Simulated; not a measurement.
**SnSe (SMILES [Se][Sn]) at 3 levels**

We compute a comparison of 3 runs (UHF/STO-3G, UPBE/STO-3G, UMP2/STO-3G) of SnSe. 

The calculation is run with an electronic-structure code.

## Step 1: Starting point

SnSe: 2 atoms, total charge 0, spin state singlet. SMILES: `[Se][Sn]`. The Sn2–Se1 distance was set to 4.677 Å, away from the relaxed value.

## Step 2: The energy at UHF/STO-3G (run 1)

File in.yaml:

```yaml
basis:
  gaussian:
    orbitals: STO-3G
crystal:
  periodic: [false, false, false]
  atoms:
    - {symbol: Se, position_ang: [0.000000, 0.000000, -2.338360]}
    - {symbol: Sn, position_ang: [0.000000, 0.000000, 2.338340]}
hamiltonian:
  xc: hf
accuracy: high
magnetization:
  spin_polarized: true
```

The run is started by

```
$ dft run in.yaml --threads 1 --pin off --max-ram 2610MiB --events-out events.jsonl --progress --plain --runs-dir runs
```

The log of the run:

```text
Warning: RAYON_NUM_THREADS=1 ignored (pool sized by the plan → 1); use --threads N
Functional definition: HF
  name "HF"
  exchange = exact_x
  correlation = 0
647 factors; integrals over basis functions are off by at most 5.0e-9 eV
mean field evaluation 1: about -226831.8790 eV, gradient 3.9e0 eV
mean field evaluation 2: about -226831.9062 eV, gradient 3.9e0 eV
mean field evaluation 4: about -226723.7829 eV, gradient 1.2e1 eV
mean field evaluation 8: about -226849.5866 eV, gradient 2.7e0 eV
mean field evaluation 16: about -226850.0817 eV, gradient 1.6e0 eV
mean field evaluation 32: about -226852.6265 eV, gradient 1.9e-4 eV
mean field evaluation 64: about -226851.2475 eV, gradient 5.9e0 eV
mean field evaluation 96: about -226854.0762 eV, gradient 3.1e-2 eV
mean field evaluation 128: about -226854.0680 eV, gradient 1.5e-2 eV
mean field evaluation 160: about -226723.7589 eV, gradient 1.2e1 eV
mean field -226854.09607410 eV, -8336.7342634941 hartree, gradient 3.6e-8 eV, S^2 2.000038; 8 other end points of the search recorded, 0 dependent functions left out
reference -226854.09607410 eV, -8336.7342634941 hartree; 42, 42 occupied and 3, 3 virtual orbitals, 647 factors
Total energy: -226854.09607410 eV, -8336.7342634941 hartree
```

Wall time 8.7 s (1 thread of Arm Neoverse V1, shared host); peak memory 0.16 GiB.

## Step 3: A single-point energy at UPBE/STO-3G (run 2)

File run.yaml:

```yaml
crystal:
  periodic: [false, false, false]
  atoms:
    - {symbol: Se, position_ang: [0.000000, 0.000000, -2.338360]}
    - {symbol: Sn, position_ang: [0.000000, 0.000000, 2.338340]}
basis:
  gaussian: {orbitals: STO-3G}
magnetization: {spin_polarized: true, initial_magnetization: 0}
hamiltonian: {xc: pbe}
accuracy: high
```

The run is started by

```
$ dft run run.yaml --threads 1 --pin off --max-ram 2610MiB --events-out events.jsonl --progress --plain --runs-dir runs
```

The log of the run, cut to the lines that bear on the results:

```text
Warning: RAYON_NUM_THREADS=1 ignored (pool sized by the plan → 1); use --threads N
Functional definition: PBE
  name "PBE"
[...]
647 factors; integrals over basis functions are off by at most 5.0e-9 eV
[...]
mean field -226914.29881735 eV, -8338.9466735016 hartree, gradient 7.9e-8 eV, S^2 1.760400; 15 other end points of the search recorded, 0 dependent functions left out
reference -226914.29881969 eV, -8338.9466735876 hartree; 42, 42 occupied and 3, 3 virtual orbitals, 647 factors
Total energy: -226914.29881969 eV, -8338.9466735876 hartree
```

It took 42 s on 1 thread of Arm Neoverse V1, shared host; peak memory 0.14 GiB.

## Step 4: The energy at UMP2/STO-3G (run 3)

File in.yaml:

```yaml
crystal:
  periodic: [false, false, false]
  atoms:
    - {symbol: Se, position_ang: [0.000000, 0.000000, -2.338360]}
    - {symbol: Sn, position_ang: [0.000000, 0.000000, 2.338340]}
basis:
  gaussian:
    orbitals: STO-3G
correlation:
  method: mp2
  frozen_orbitals: {Se: 9, Sn: 18}
accuracy: high
magnetization:
  spin_polarized: true
```

The run is started by

```
$ dft run in.yaml --threads 1 --pin off --max-ram 2610MiB --events-out events.jsonl --progress --plain --runs-dir runs
```

The log of the run, cut to the lines that bear on the results:

```text
Warning: RAYON_NUM_THREADS=1 ignored (pool sized by the plan → 1); use --threads N
[... 2 set-up lines as earlier in the session ...]
[...]
647 factors; integrals over basis functions are off by at most 5.0e-9 eV
[...]
mean field -226854.09607410 eV, -8336.7342634941 hartree, gradient 3.6e-8 eV, S^2 2.000038; 20 other end points of the search recorded, 0 dependent functions left out
27 core orbitals not correlated: weight in the atoms' cores, before any rotation towards them, 1.000 or more for the frozen orbitals, at most 0.000 for the correlated occupied ones
reference -226854.09607410 eV, -8336.7342634941 hartree; 15, 15 occupied and 3, 3 virtual orbitals, 647 factors
second order -0.20046569 eV of doubles, -0.00000000 eV of singles
Total energy: -226854.29653979 eV, -8336.7416304725 hartree
```

Run time: 16 s. Hardware: 1 thread of Arm Neoverse V1, shared host; peak memory 0.16 GiB.

## Step 5: The series

| run | level | frozen core orbitals | energy (Eh) | ⟨S²⟩ | wall time |
| --- | --- | --- | --- | --- | --- |
| 1 | UHF/STO-3G | – | -8336.734263 | 2.000 | 8.7 s |
| 2 | UPBE/STO-3G | – | -8338.946674 | 1.760 | 42 s |
| 3 | UMP2/STO-3G | 27 | -8336.741630 | 2.000 | 16 s |

## Step 6: What came out

| quantity | value |
| --- | --- |
| run 3: total energy | -8336.74163 Eh |
| run 3: correlation energy (27 core orbitals frozen) | -7.4 mEh |
| run 3: ⟨S²⟩ of the reference determinant | 2.000 |

What this shows: In runs 1, 2, 3 the basis is minimal, so dipoles, gaps and forces are rough. In runs 1, 2, 3 relativity is left out where basis or elements ask for it. Spin contamination of the reference: run 1 ⟨S²⟩ = 2.00, run 3 ⟨S²⟩ = 2.00, run 2 ⟨S²⟩ = 1.76. Values this far off mean a mixture of spin states, so those rows aren't the state named. All runs together took 66 s, the longest 42 s.
